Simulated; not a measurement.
# YRh2: the cost of one run

Program: an electronic-structure code. Level of theory: DFT PBE, scalar-relativistic, plane waves, PAW. These are calculated values, not measurements.

## Step 1: The system as given

The structure is tetragonal, space group I4_1/amd (No. 141). The conventional cell has a = 4.405 Å, b = 4.405 Å, c = 11.071 Å, α = 90.00°, β = 90.00°, γ = 90.00°. Y (site symmetry -4m2) has 6 Rh at 2.25 to 2.29 Å as nearest neighbours. Rh (site symmetry 2mm) has 3 Y at 2.25 to 2.29 Å as nearest neighbours.

Structure file:

```cif
data_structure
_symmetry_space_group_name_H-M 'P 1'
_symmetry_Int_Tables_number 1
_cell_length_a 6.3517
_cell_length_b 6.3517
_cell_length_c 6.3517
_cell_angle_alpha 139.426
_cell_angle_beta 139.426
_cell_angle_gamma 58.726
_cell_volume 107.40
loop_
_atom_site_label
_atom_site_type_symbol
_atom_site_fract_x
_atom_site_fract_y
_atom_site_fract_z
_atom_site_occupancy
Y1 Y 0.00000 0.00000 0.00000 1
Y2 Y 0.75000 0.25000 0.50000 1
Rh1 Rh 0.20660 0.20660 0.00000 1
Rh2 Rh 0.95660 0.45660 0.50000 1
Rh3 Rh 0.54340 0.04340 0.50000 1
Rh4 Rh 0.79340 0.79340 0.00000 1
```

This is candidate A: anatase type (I4_1/amd, No. 141).

(A quick probe on a coarse mesh, which set the mesh and smearing, is not shown.)

## Step 3: A loose first relaxation (candidate A)

Input file input.yaml:

```yaml
crystal:
  lattice:
    - [-2.2023053764, 2.2023053764, 5.5357287585]
    - [2.2023053764, -2.2023053764, 5.5357287585]
    - [2.2023053764, 2.2023053764, -5.5357287585]
  atoms:
    - { symbol: "Y", position: [0.0, 0.0, 0.0] }
    - { symbol: "Y", position: [0.75, 0.25, 0.5] }
    - { symbol: Rh, position: [0.2066, 0.2066, 0.0] }
    - { symbol: Rh, position: [0.9566, 0.4566, 0.5] }
    - { symbol: Rh, position: [0.5434, 0.0434, 0.5] }
    - { symbol: Rh, position: [0.7934, 0.7934, 0.0] }
basis:
  ecutwfc: 420
kpoints:
  mp_grid: { grid: [6, 6, 6] }
hamiltonian:
  xc: pbe
scf:
  occupations: { method: gaussian, width: 0.1 }
  lower_state_search: "off"
output:
  forces: true
  stress: true
  eigenvalues: true
relax:
  adjacent_minimum: "off"
  f_tol: 0.04
  max_steps: 70
  cell: { stress_tol: 0.4 }
```

On the command line:

```
$ dft run input.yaml --threads 1 --pin off --max-ram 2560MiB --backend cpu --events-out ev --progress --plain --runs-dir out
```

What time and memory should one allow on 1 thread of Intel Xeon Platinum 8488C (Sapphire Rapids), shared host?

About 2.1 min, with a peak of 0.54 GiB.
